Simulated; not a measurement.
# HfB3Ir: from a guess to a relaxed structure, part 2 of 3

The task: take a trial cell of HfB3Ir to zero force and stress.

DFT PBE, scalar-relativistic, plane waves, PAW.

## Step 3: A loose first relaxation

Contents of input.yaml:

```yaml
crystal:
  lattice:
    - [3.78559004, 0.0, 0.0]
    - [-1.89279502, 3.27841715, 0.0]
    - [0.0, 0.0, 4.53812296]
  atoms:
    - { symbol: Hf, position: [0.0, 0.0, 0.93427125] }
    - { symbol: B, position: [0.43747677, 0.56252323, 0.29178298] }
    - { symbol: B, position: [0.43747677, 0.87495354, 0.29178298] }
    - { symbol: B, position: [0.12504646, 0.56252323, 0.29178298] }
    - { symbol: Ir, position: [0.0, 0.0, 0.33060237] }
basis:
  ecutwfc: 420
kpoints:
  mp_grid: { grid: [6, 6, 4] }
hamiltonian:
  xc: pbe
scf:
  occupations: { method: gaussian, width: 0.1 }
  lower_state_search: "off"
output:
  forces: true
  stress: true
  eigenvalues: true
relax:
  adjacent_minimum: "off"
  f_tol: 0.04
  max_steps: 70
  cell: { stress_tol: 0.4 }
```

Command:

```
dft run input.yaml --threads 1 --pin off --max-ram 2560MiB --backend cpu --events-out ev --progress --plain --runs-dir out
```

Log:

```text
Warning: RAYON_NUM_THREADS=1 ignored (pool sized by the plan → 1); use --threads N
Engine: dft, x86_64-unknown-linux-gnu
Pseudopotentials: kind: paw
Pseudopotential: Hf, paw, valence charge 26, recommended cutoff 420 eV (normal), Hf.paw
Pseudopotential: B, paw, valence charge 3, recommended cutoff 420 eV (normal), B.paw
Pseudopotential: Ir, paw, valence charge 17, recommended cutoff 420 eV (normal), Ir.paw
Functional definition: PBE
  parameter kappa = 0.804
  parameter beta = 0.06672455060314922
  exchange = pbe_x(kappa = kappa, mu = beta*pi^2/3)
  correlation = pbe_c(beta = beta)
Crystal: 5 atoms, lattice volume = 56.321 Å³
Basis set: ecut = 420 eV, 1107 PW (Γ), exchange–correlation on 54×54×64 points (8 copies of the dense FFT grid, shifted against one another)
Bands: 32, of which v1, the nominal top of the filled ones, is band 26 counted from 1 (25 counted from 0)
Symmetry: 6 space group operations
Space group: P3m1 (ITA 156), of the structure as read, at distance tolerance 3.8e-5 Å
k-points: 24 of 144 (time reversal used)
Non-local potential: Hf, projectors of the file, l = 0: 3, l = 1: 2, l = 2: 2, l = 3: 3
Non-local potential: B, projectors of the file, l = 0: 2, l = 1: 2, l = 2: 1
Non-local potential: Ir, projectors of the file, l = 0: 3, l = 1: 2, l = 2: 2, l = 3: 1
PAW form: soft (Blöchl's): semilocal exchange-correlation on the pseudo side does not see the compensation charge
PAW one-centre angular grid: Hf, 590 points (default); XC on 64 Gauss nodes
PAW one-centre angular grid: B, 110 points (default); XC on 64 Gauss nodes
PAW one-centre angular grid: Ir, 590 points (default); XC on 64 Gauss nodes
Initial density: superposition of atomic densities (neutral atoms: chi_scale 0, normalization atom), corrected by the library's trained network
Initial wavefunctions: pseudopotential atomic-orbital guess
Functional: x = pbe(κ = 0.804, μ = 0.2195149727645171), c = pbe(β = 0.06672455060314922)
SCF iter   1: F=—  HF=-28100.965542 eV  |F-HF|=—  |Δ(HF+E_count)|=         —  Δρ=2.40e-2  dr2=3.05e-1  ethr=1.77e-3  ⟨swp⟩=5.8  Hψ=3293  notcnv=0
preconditioner: auto → LDOS  [metal: Δε(μ)=0.086 eV  Ē_g=12.454 eV  σ=0.100 eV  W_gap=0.45  n_scr=20 (ndim 8)  ℏωp=29.7 eV  f_vac=0.012  D(μ)=1.07/eV (n_scr^D=2)  β→1.0]
SCF iter   2: F=—  HF=-28100.945922 eV  |F-HF|=—  |Δ(HF+E_count)|=   1.96e-2  Δρ=1.52e-2  dr2=2.21e-1  ethr=5.87e-4  ⟨swp⟩=2.9  Hψ=1647  notcnv=0  defer=26
preconditioner: auto → Kerker (q_TF=auto, 2.692 Å⁻¹)  [metal: Δε(μ)=0.045 eV  Ē_g=15.501 eV  σ=0.100 eV  W_gap=0.25  n_scr=20 (ndim 8)  ℏωp=32.1 eV  f_vac=0.009  D(μ)=1.26/eV (n_scr^D=8)  β→0.5]
SCF iter   3: F=—  HF=-28100.881750 eV  |F-HF|=—  |Δ(HF+E_count)|=   6.42e-2  Δρ=5.07e-3  dr2=1.25e-2  ethr=4.24e-4  ⟨swp⟩=2.0  Hψ=1327  notcnv=0  defer=26
SCF iter   4: F=—  HF=-28100.881548 eV  |F-HF|=—  |Δ(HF+E_count)|=   2.02e-4  Δρ=1.99e-3  dr2=2.99e-3  ethr=2.40e-5  ⟨swp⟩=2.0  Hψ=1245  notcnv=0  defer=25
SCF iter   5: F=—  HF=-28100.880413 eV  |F-HF|=—  |Δ(HF+E_count)|=   1.14e-3  Δρ=8.90e-4  dr2=6.20e-4  ethr=5.74e-6  ⟨swp⟩=2.0  Hψ=1344  notcnv=0  defer=25
SCF iter   6: F=—  HF=-28100.880343 eV  |F-HF|=—  |Δ(HF+E_count)|=   6.99e-5  Δρ=2.98e-4  dr2=7.97e-5  ethr=1.19e-6  ⟨swp⟩=2.4  Hψ=1146  notcnv=0  defer=25
SCF iter   7: F=—  HF=-28100.880360 eV  |F-HF|=—  |Δ(HF+E_count)|=   1.71e-5  Δρ=9.43e-5  dr2=6.58e-6  ethr=1.53e-7  ⟨swp⟩=2.8  Hψ=1186  notcnv=0  defer=25
SCF iter   8: F=—  HF=-28100.880363 eV  |F-HF|=—  |Δ(HF+E_count)|=   2.64e-6  Δρ=2.58e-5  dr2=5.43e-7  ethr=1.27e-8  ⟨swp⟩=2.0  Hψ=936  notcnv=0  defer=25
SCF iter   9: F=-28100.880363 eV  HF=-28100.880363 eV  |F-HF|=5.48e-9  |Δ(HF+E_count)|=   3.04e-7  Δρ=8.40e-6  dr2=6.47e-8  ethr=1.92e-10  ⟨swp⟩=9.7  Hψ=3397  notcnv=0
SCF 1 converged in 9 iterations: F = -28100.880363 eV  dr2 = 6.47e-8
relax step   1: F+E_penalty+E_count = -28100.88036311 eV  Δ(F+E_penalty+E_count) = +0.000e0 eV  max|allowed force component| = 3.814e1 eV/Å  Δτ_max = 0.0000 Å  P = +195.637 GPa  Ω = 56.321 Å³  (9 SCF iters, dr2 threshold 1.00e-7 eV, accepted)
Crystal: 5 atoms, lattice volume = 60.542 Å³
Basis set: ecut = 420 eV, 1155 PW (Γ), exchange–correlation on 54×54×64 points (8 copies of the dense FFT grid, shifted against one another)
Initial density: handed on by an earlier stage of this run
Initial wavefunctions: those handed on with the density
SCF iter   1: F=—  HF=-28117.208166 eV  |F-HF|=—  |Δ(HF+E_count)|=         —  Δρ=6.85e-2  dr2=5.34e0  ethr=3.10e-3  ⟨swp⟩=5.8  Hψ=3451  notcnv=0
preconditioner: auto → LDOS  [metal: Δε(μ)=0.055 eV  Ē_g=11.119 eV  σ=0.100 eV  W_gap=0.29  n_scr=20 (ndim 8)  ℏωp=28.6 eV  f_vac=0.011  D(μ)=2.62/eV (n_scr^D=22)  β→1.0]
SCF iter   2: F=—  HF=-28116.605170 eV  |F-HF|=—  |Δ(HF+E_count)|=   6.03e-1  Δρ=5.27e-2  dr2=3.47e0  ethr=3.10e-3  ⟨swp⟩=3.4  Hψ=1911  notcnv=0  defer=25
preconditioner: auto → Kerker (q_TF=auto, 2.660 Å⁻¹)  [metal: Δε(μ)=0.012 eV  Ē_g=11.814 eV  σ=0.100 eV  W_gap=0.07  n_scr=20 (ndim 8)  ℏωp=28.6 eV  f_vac=0.007  D(μ)=2.32/eV (n_scr^D=20)  β→0.5]
SCF iter   3: F=—  HF=-28115.617803 eV  |F-HF|=—  |Δ(HF+E_count)|=   9.87e-1  Δρ=1.15e-2  dr2=7.96e-2  ethr=3.10e-3  ⟨swp⟩=3.0  Hψ=1638  notcnv=0  defer=22
SCF iter   4: F=—  HF=-28115.607344 eV  |F-HF|=—  |Δ(HF+E_count)|=   1.05e-2  Δρ=3.44e-3  dr2=1.10e-2  ethr=1.53e-4  ⟨swp⟩=2.0  Hψ=1431  notcnv=0  defer=22
SCF iter   5: F=—  HF=-28115.603711 eV  |F-HF|=—  |Δ(HF+E_count)|=   3.63e-3  Δρ=2.10e-3  dr2=4.50e-3  ethr=2.12e-5  ⟨swp⟩=2.0  Hψ=1339  notcnv=0  defer=22
SCF iter   6: F=—  HF=-28115.603027 eV  |F-HF|=—  |Δ(HF+E_count)|=   6.85e-4  Δρ=8.39e-4  dr2=8.71e-4  ethr=8.66e-6  ⟨swp⟩=2.0  Hψ=1270  notcnv=0  defer=22
SCF iter   7: F=—  HF=-28115.602987 eV  |F-HF|=—  |Δ(HF+E_count)|=   3.94e-5  Δρ=2.91e-4  dr2=8.22e-5  ethr=1.67e-6  ⟨swp⟩=2.4  Hψ=1109  notcnv=0  defer=22
SCF iter   8: F=—  HF=-28115.602999 eV  |F-HF|=—  |Δ(HF+E_count)|=   1.16e-5  Δρ=8.17e-5  dr2=4.82e-6  ethr=1.58e-7  ⟨swp⟩=2.1  Hψ=1188  notcnv=0  defer=22
SCF iter   9: F=—  HF=-28115.603000 eV  |F-HF|=—  |Δ(HF+E_count)|=   7.75e-7  Δρ=2.59e-5  dr2=5.28e-7  ethr=9.26e-9  ⟨swp⟩=2.1  Hψ=1322  notcnv=0  defer=22
SCF iter  10: F=-28115.602999 eV  HF=-28115.603000 eV  |F-HF|=3.43e-8  |Δ(HF+E_count)|=   1.01e-7  Δρ=8.52e-6  dr2=6.11e-8  ethr=9.62e-10  ⟨swp⟩=10.3  Hψ=3451  notcnv=0
SCF 2 converged in 10 iterations: F = -28115.602999 eV  dr2 = 6.11e-8
relax step   2: F+E_penalty+E_count = -28115.60299948 eV  Δ(F+E_penalty+E_count) = -1.472e1 eV  max|allowed force component| = 1.534e1 eV/Å  Δτ_max = 0.1962 Å  P = +86.378 GPa  Ω = 60.542 Å³  energy of the carried Pulay correction = -2.119e-2 eV  (10 SCF iters, dr2 threshold 5.00e-7 eV, accepted)
Crystal: 5 atoms, lattice volume = 67.758 Å³
Basis set: ecut = 420 eV, 1323 PW (Γ), exchange–correlation on 54×54×64 points (8 copies of the dense FFT grid, shifted against one another)
SCF iter   1: F=—  HF=-28120.470260 eV  |F-HF|=—  |Δ(HF+E_count)|=         —  Δρ=4.15e-2  dr2=2.26e0  ethr=3.10e-3  ⟨swp⟩=6.8  Hψ=3237  notcnv=0
preconditioner: auto → Kerker (q_TF=auto, 2.611 Å⁻¹)  [metal: Δε(μ)=0.051 eV  Ē_g=10.798 eV  σ=0.100 eV  W_gap=0.28  n_scr=20 (ndim 8)  ℏωp=27.1 eV  f_vac=0.006  D(μ)=3.34/eV (n_scr^D=22)]
SCF iter   2: F=—  HF=-28119.960733 eV  |F-HF|=—  |Δ(HF+E_count)|=   5.10e-1  Δρ=2.08e-2  dr2=5.67e-1  ethr=3.10e-3  ⟨swp⟩=2.0  Hψ=1132  notcnv=0  defer=21
SCF iter   3: F=—  HF=-28119.792781 eV  |F-HF|=—  |Δ(HF+E_count)|=   1.68e-1  Δρ=4.63e-3  dr2=2.63e-2  ethr=1.09e-3  ⟨swp⟩=2.2  Hψ=1348  notcnv=0  defer=20
SCF iter   4: F=—  HF=-28119.785581 eV  |F-HF|=—  |Δ(HF+E_count)|=   7.20e-3  Δρ=1.74e-3  dr2=4.04e-3  ethr=5.06e-5  ⟨swp⟩=2.0  Hψ=1485  notcnv=0  defer=19
SCF iter   5: F=—  HF=-28119.783809 eV  |F-HF|=—  |Δ(HF+E_count)|=   1.77e-3  Δρ=1.02e-3  dr2=1.41e-3  ethr=7.78e-6  ⟨swp⟩=2.0  Hψ=1321  notcnv=0  defer=19
SCF iter   6: F=—  HF=-28119.783545 eV  |F-HF|=—  |Δ(HF+E_count)|=   2.64e-4  Δρ=4.68e-4  dr2=2.87e-4  ethr=2.71e-6  ⟨swp⟩=2.0  Hψ=1321  notcnv=0  defer=19
SCF iter   7: F=—  HF=-28119.783548 eV  |F-HF|=—  |Δ(HF+E_count)|=   2.21e-6  Δρ=9.92e-5  dr2=1.17e-5  ethr=5.51e-7  ⟨swp⟩=2.0  Hψ=1060  notcnv=0  defer=19
SCF iter   8: F=—  HF=-28119.783552 eV  |F-HF|=—  |Δ(HF+E_count)|=   4.59e-6  Δρ=3.74e-5  dr2=1.58e-6  ethr=2.25e-8  ⟨swp⟩=2.0  Hψ=1345  notcnv=0  defer=19
SCF iter   9: F=-28119.783552 eV  HF=-28119.783552 eV  |F-HF|=2.80e-7  |Δ(HF+E_count)|=   3.09e-7  Δρ=1.35e-5  dr2=1.67e-7  ethr=9.62e-10  ⟨swp⟩=9.9  Hψ=3964  notcnv=0
SCF 3 converged in 9 iterations: F = -28119.783552 eV  dr2 = 1.67e-7
relax step   3: F+E_penalty+E_count = -28119.78355152 eV  Δ(F+E_penalty+E_count) = -4.181e0 eV  max|allowed force component| = 6.975e0 eV/Å  Δτ_max = 0.0408 Å  P = +36.467 GPa  Ω = 67.758 Å³  energy of the carried Pulay correction = -5.411e-2 eV  (9 SCF iters, dr2 threshold 5.00e-7 eV, accepted)
[... from here on, the SCF cycles and remarks between the steps are left out ...]
relax step   4: F+E_penalty+E_count = -28121.24776414 eV  Δ(F+E_penalty+E_count) = -1.464e0 eV  max|allowed force component| = 2.321e0 eV/Å  Δτ_max = 0.0427 Å  P = +10.295 GPa  Ω = 73.471 Å³  energy of the carried Pulay correction = -7.760e-2 eV  (10 SCF iters, dr2 threshold 5.00e-7 eV, accepted)
relax step   5: F+E_penalty+E_count = -28121.58587179 eV  Δ(F+E_penalty+E_count) = -3.381e-1 eV  max|allowed force component| = 3.869e-1 eV/Å  Δτ_max = 0.0577 Å  P = -1.365 GPa  Ω = 76.374 Å³  energy of the carried Pulay correction = -8.878e-2 eV  (10 SCF iters, dr2 threshold 5.00e-7 eV, accepted)
relax step   6: F+E_penalty+E_count = -28121.61478085 eV  Δ(F+E_penalty+E_count) = -2.891e-2 eV  max|allowed force component| = 1.420e-1 eV/Å  Δτ_max = 0.0398 Å  P = -0.247 GPa  Ω = 76.465 Å³  energy of the carried Pulay correction = -8.912e-2 eV  (8 SCF iters, dr2 threshold 5.00e-7 eV, accepted)
relax step   7: F+E_penalty+E_count = -28121.63427993 eV  Δ(F+E_penalty+E_count) = -1.950e-2 eV  max|allowed force component| = 9.528e-1 eV/Å  Δτ_max = 0.1526 Å  P = +2.240 GPa  Ω = 78.109 Å³  energy of the carried Pulay correction = -9.524e-2 eV  (9 SCF iters, dr2 threshold 5.00e-7 eV, accepted)
relax step   8: F+E_penalty+E_count = -28121.74606542 eV  Δ(F+E_penalty+E_count) = -1.118e-1 eV  max|allowed force component| = 4.744e-2 eV/Å  Δτ_max = 0.1503 Å  P = -0.623 GPa  Ω = 79.280 Å³  energy of the carried Pulay correction = -9.950e-2 eV  (8 SCF iters, dr2 threshold 5.00e-7 eV, accepted)
relax step   9: F+E_penalty+E_count = -28121.74883380 eV  Δ(F+E_penalty+E_count) = -2.768e-3 eV  max|allowed force component| = 1.965e-2 eV/Å  Δτ_max = 0.0063 Å  P = -0.102 GPa  Ω = 79.086 Å³  energy of the carried Pulay correction = -9.880e-2 eV  (6 SCF iters, dr2 threshold 5.00e-7 eV, accepted)
relax step  10: F+E_penalty+E_count = -28121.85176740 eV  Δ(F+E_penalty+E_count) = -1.029e-1 eV  max|allowed force component| = 3.559e-2 eV/Å  Δτ_max = 0.0000 Å  P = +1.177 GPa  Ω = 79.086 Å³  stress off target by 1.94e0 GPa  SCF on the basis re-selected at this cell (its energy is not comparable with the rows above)  (7 SCF iters)
relax step  11: F+E_penalty+E_count = -28121.85435532 eV  Δ(F+E_penalty+E_count) = -2.588e-3 eV  max|allowed force component| = 7.085e-2 eV/Å  Δτ_max = 0.0003 Å  P = -0.412 GPa  Ω = 80.170 Å³  energy of the carried Pulay correction = -8.766e-4 eV  (7 SCF iters, dr2 threshold 5.00e-7 eV, accepted)
relax step  12: F+E_penalty+E_count = -28121.85546323 eV  Δ(F+E_penalty+E_count) = -1.108e-3 eV  max|allowed force component| = 3.843e-2 eV/Å  Δτ_max = 0.0035 Å  P = -0.038 GPa  Ω = 79.813 Å³  energy of the carried Pulay correction = -5.793e-4 eV  (5 SCF iters, dr2 threshold 5.00e-7 eV, accepted)
iter 1 solved again at ethr=8.35e-8 eV; its pass at ethr=3.10e-3 eV (dr2=4.34e-5 eV) is discarded
SCF iter   1: F=—  HF=-28121.855983 eV  |F-HF|=—  |Δ(HF+E_count)|=         —  Δρ=5.49e-5  dr2=3.88e-7  ethr=8.35e-8  ⟨swp⟩=3.6  Hψ=4872  notcnv=0
preconditioner: auto → Kerker (q_TF=auto, 2.540 Å⁻¹)  [metal: Δε(μ)=0.020 eV  Ē_g=10.266 eV  σ=0.100 eV  W_gap=0.11  n_scr=22 (ndim 8)  ℏωp=24.9 eV  f_vac=0.000  D(μ)=4.08/eV (n_scr^D=40)]
SCF iter   2: F=—  HF=-28121.856001 eV  |F-HF|=—  |Δ(HF+E_count)|=   1.74e-5  Δρ=2.86e-5  dr2=1.15e-7  ethr=7.46e-10  ⟨swp⟩=2.0  Hψ=1079  notcnv=0
SCF iter   3: F=—  HF=-28121.856005 eV  |F-HF|=—  |Δ(HF+E_count)|=   3.93e-6  Δρ=3.56e-6  dr2=1.74e-8  ethr=2.21e-10  ⟨swp⟩=2.0  Hψ=1034  notcnv=0
SCF iter   4: F=-28121.856005 eV  HF=-28121.856005 eV  |F-HF|=9.51e-9  |Δ(HF+E_count)|=   6.07e-9  Δρ=2.15e-6  dr2=3.01e-9  ethr=6.15e-12  ⟨swp⟩=3.8  Hψ=3204  notcnv=0
SCF 13 converged in 4 iterations: F = -28121.856005 eV  dr2 = 3.01e-9
relax step  13: F+E_penalty+E_count = -28121.85600471 eV  Δ(F+E_penalty+E_count) = -5.415e-4 eV  max|allowed force component| = 3.857e-2 eV/Å  Δτ_max = 0.0000 Å  P = -0.035 GPa  Ω = 79.813 Å³  stress off target by 7.11e-2 GPa  SCF on the basis re-selected at this cell (its energy is not comparable with the rows above)  (4 SCF iters)
basis re-selected at this cell: Δ(F+E_penalty+E_count) = -5.415e-4 eV, ΔP = +0.003 GPa vs the last step (what re-selecting the basis moved, of the pressure what is left beyond the Pulay correction that the steps carried, after the strain that the cell walked since its last selection, with what the two solves' SCF thresholds leave and, on support functions, any second-order correction that the steps lacked; it is no measure of the basis error at this ecutwfc). This SCF's stress stands 7.11e-2 GPa from its target on what of the cell is left free (relax.cell.stress_tol is 4.00e-1 GPa) and its largest allowed force component is 3.86e-2 eV/Å (relax.f_tol is 4.00e-2 eV/Å): within both
SCF converged after 4 iterations
Free energy (F): -28121.856005 eV
Harris-Foulkes:  -28121.856005 eV  (|F-HF|=9.51e-9)
Internal energy: -28121.835584 eV  (E = F + TS)
E sigma→0 (E₀):  -28121.845794 eV
Entropy (-TS):   -0.020421 eV (-4.084 meV/atom)
Fermi energy:    12.234466 eV
--- Per-component energies (eV) ---
  E_band       = -471.030945
  E_kinetic    = 1182.435505
  E_local      = -8984.131110  (includes V_loc(G=0)·N_el)
  E_nonlocal   = -1138.158497
  E_hartree    = 3978.657734
  E_xc         = -659.905521
  E_vxc        = -674.647979  (∫ρ·V_xc dr)
  E_paw        = -16385.181512  (= ΣΔE_a)
  E_vpaw       = 1186.157777  (= ΣTr[D̂ρ^β])
  E_aug_tail   = 0.000034  (compensation charges beyond the density's cutoff)
  E_ewald      = -6115.552217
  E_smearing   = -0.020421  (= −TS)
  E_closure    = 0.000000  (closes the sum)
  Σ components = -28121.856005   (vs F -28121.856005, Δ=0.00e0)
--- Forces (eV/Å), atoms counted from 1 ---
  atom   1  Hf     0.00000000    -0.00000000    -0.00057404
  atom   2  B     -0.03340373     0.01928566    -0.00017309
  atom   3  B      0.00000000    -0.03857131    -0.00017309
  atom   4  B      0.03340373     0.01928566    -0.00017309
  atom   5  Ir    -0.00000000    -0.00000000     0.00109476
  max |Σ_I F_I| component: 1.47e-6 eV/Å
--- Stress (GPa, compression-positive) ---
       -0.071056       0.000000       0.000000
        0.000000      -0.071056      -0.000000
        0.000000      -0.000000       0.035671
  P = ⅓ Tr σ = -0.0355 GPa (-0.355 kbar)
--- Band table (eV; the first three rows and the last of 24) ---
  k-point 0: bands = ["-80.8352", "-51.3467", "-37.8737", "-37.8737", "-37.6525", "-19.9412", "-19.9412", "-19.8431", "-1.3581", "-1.3529", "-1.3247", "-1.3247", "-1.2678", "-1.2678", "-1.2447", "-0.7533", "5.3130", "5.3130", "6.2581", "6.9309", "7.9137", "8.1848", "8.1848", "9.8307", "9.8307", "9.9330", "12.9241", "12.9241", "14.9646", "14.9646", "15.9337", "15.9337"]
  k-point 1: bands = ["-80.8352", "-51.3472", "-37.8736", "-37.8736", "-37.6480", "-19.9418", "-19.9418", "-19.8703", "-1.3580", "-1.3529", "-1.3249", "-1.3249", "-1.2696", "-1.2696", "-1.2521", "-0.7035", "5.3241", "5.3241", "6.3546", "6.8595", "8.0064", "8.4085", "8.4085", "9.7361", "9.7361", "10.8324", "12.6724", "12.6724", "14.5052", "14.5052", "15.5008", "16.3466"]
  k-point 2: bands = ["-80.8352", "-51.3477", "-37.8736", "-37.8736", "-37.6436", "-19.9423", "-19.9423", "-19.8975", "-1.3579", "-1.3529", "-1.3251", "-1.3251", "-1.2713", "-1.2713", "-1.2592", "-0.6537", "5.3355", "5.3355", "6.3123", "6.6930", "8.7097", "8.7097", "8.8140", "9.5698", "9.5698", "11.4981", "12.4625", "12.4625", "13.9298", "14.0795", "14.0795", "16.7694"]
  k-point 23: bands = ["-80.8352", "-51.3472", "-37.8734", "-37.8722", "-37.6431", "-19.9592", "-19.9591", "-19.8940", "-1.3574", "-1.3545", "-1.3251", "-1.3242", "-1.2731", "-1.2729", "-1.2577", "0.6133", "3.5950", "4.8388", "5.9840", "6.7391", "7.6215", "8.2486", "9.0201", "10.4573", "11.5849", "11.6642", "12.2185", "13.3983", "13.5804", "14.2384", "14.3830", "14.9733"]
--- Relaxed structure (11 steps of the walk, 11 accepted, 2 SCFs on fresh bases) ---
  F+E_penalty+E_count = -28121.85600471 eV   max|allowed force component| = 3.857e-2 eV/Å   (the final SCF, on the basis selected at the relaxed cell)
  cell:  # Å, volume = 79.8134 Å³
    - [4.190118731160039, -1.6230606908244822e-32, 1.2790087777732039e-16]
    - [-2.0950593655800196, 3.628749266057612, -6.39504388886602e-17]
    - [1.5332614025517182e-16, 4.296429083017429e-33, 5.249193440125576]
  atoms:
    - { symbol: Hf, position: [-1.5823965407816912e-17, 8.400009501758505e-19, 0.8280437383884293] }
    - { symbol: B, position: [0.46561949061892915, 0.5343805093810708, 0.32805208994124047] }
    - { symbol: B, position: [0.46561949061892927, 0.9312389812378585, 0.32805208994124047] }
    - { symbol: B, position: [0.06876101876214162, 0.5343805093810708, 0.32805208994124047] }
    - { symbol: Ir, position: [1.0479272512176729e-19, 8.400009501758393e-19, 0.32802255178784956] }
```

Wall time 74 s (1 thread of Intel Xeon at 2.70GHz, shared host); peak memory 0.4 GiB.

Relaxation path:

| step | energy from step 1 (eV/cell) | largest force component (eV/Å) | pressure (GPa) | volume (Å³) |
| --- | --- | --- | --- | --- |
| 1 | 0.0000 | 38.1434 | 195.64 | 56.32 |
| 2 | -14.7226 | 15.3449 | 86.38 | 60.54 |
| 3 | -18.9032 | 6.9747 | 36.47 | 67.76 |
| 4 | -20.3674 | 2.3206 | 10.30 | 73.47 |
| 5 | -20.7055 | 0.3869 | -1.37 | 76.37 |
| 6 | -20.7344 | 0.1420 | -0.25 | 76.46 |
| 7 | -20.7539 | 0.9528 | 2.24 | 78.11 |
| 8 | -20.8657 | 0.0474 | -0.62 | 79.28 |
| 9 | -20.8685 | 0.0196 | -0.10 | 79.09 |
| 10 | -20.9714 | 0.0356 | 1.18 | 79.09 |
| 11 | -20.9740 | 0.0709 | -0.41 | 80.17 |
| 12 | -20.9751 | 0.0384 | -0.04 | 79.81 |
| 13 | -20.9756 | 0.0386 | -0.04 | 79.81 |

Step 1 is the start. Steps 10, 13 each repeat the geometry before them on a plane-wave basis chosen anew, so the energy can jump there without any move.

|  | before | after | change |
| --- | --- | --- | --- |
| a (Å) | 3.786 | 4.190 | +10.7 % |
| b (Å) | 3.786 | 4.190 | +10.7 % |
| c (Å) | 4.538 | 5.249 | +15.7 % |
| volume (Å³/atom) | 11.26 | 15.96 | +41.7 % |
| shortest distance (Å) | 1.183 | 1.663 | +40.6 % |
| space group (0.01 Å) | P3m1 | P-6m2 | changed |

## Step 4: Spin check on a coarse mesh

Contents of input.yaml:

```yaml
crystal:
  lattice:
    - [4.1901187312, 0.0, 0.0]
    - [-2.0950593656, 3.6287492661, 0.0]
    - [0.0, 0.0, 5.2491934401]
  atoms:
    - { symbol: Hf, position: [0.0, 0.0, 0.5] }
    - { symbol: B, position: [0.4656194906, 0.5343805094, 0.0] }
    - { symbol: B, position: [0.4656194906, 0.9312389812, 0.0] }
    - { symbol: B, position: [0.0687610188, 0.5343805094, 0.0] }
    - { symbol: Ir, position: [0.0, 0.0, 0.0], spin: 1.0 }
basis:
  ecutwfc: 420
kpoints:
  mp_grid: { grid: [6, 6, 4] }
hamiltonian:
  xc: pbe
scf:
  occupations: { method: gaussian, width: 0.1 }
  lower_state_search: "off"
output:
  forces: true
  stress: true
  eigenvalues: true
  populations: true
magnetization:
  spin_polarized: true
```

Command:

```
dft run input.yaml --threads 1 --pin off --max-ram 2560MiB --backend cpu --events-out ev --progress --plain --runs-dir out
```

Log, cut to the lines that bear on the results:

```text
[...]
SCF converged after 21 iterations
Magnetization: -0.0001 μB (26.0000 up, 26.0000 down)
Absolute magnetization: 0.0001 μB (∫|ρ↑−ρ↓|, with the PAW one-centre terms)
Spin contamination: 0.0000 ħ² per cell (⟨S²⟩ above its minimum at these occupations)
[...]
       -0.000000      -0.071030       0.000000
       -0.000000       0.000000       0.035621
  P = ⅓ Tr σ = -0.0355 GPa (-0.355 kbar)
--- Band table (eV; the first three rows and the last of 42) ---
[...]
--- Löwdin populations: 5 sites ---
  site symbol       q [e]    m [muB]
     0     Hf     25.4496    -0.0000
     1      B      3.3373    -0.0000
     2      B      3.3373    -0.0000
     3      B      3.3373    -0.0000
     4     Ir     16.2825    -0.0000
  spilling = 0.004920 (of n_electrons = 52.000000)
```

Wall time 26 s (1 thread of Intel Xeon at 2.70GHz, shared host); peak memory 0.41 GiB.

Per atom:

| atom | Löwdin electrons |
| --- | --- |
| Hf1 | 25.45 |
| B2 | 3.34 |
| B3 | 3.34 |
| B4 | 3.34 |
| Ir5 | 16.28 |

The Löwdin counts miss 0.26 of the 52 electrons, which the atomic orbitals do not span, so they are no charges.

The same cell is solved with trial moments on Ir. The largest site moment that stays is 0.00 μB and the cell's total 0.00 μB. The workflow keeps spin only above 0.25 μB on a site, so the next run goes without spin.

[end of part 2 of 3]
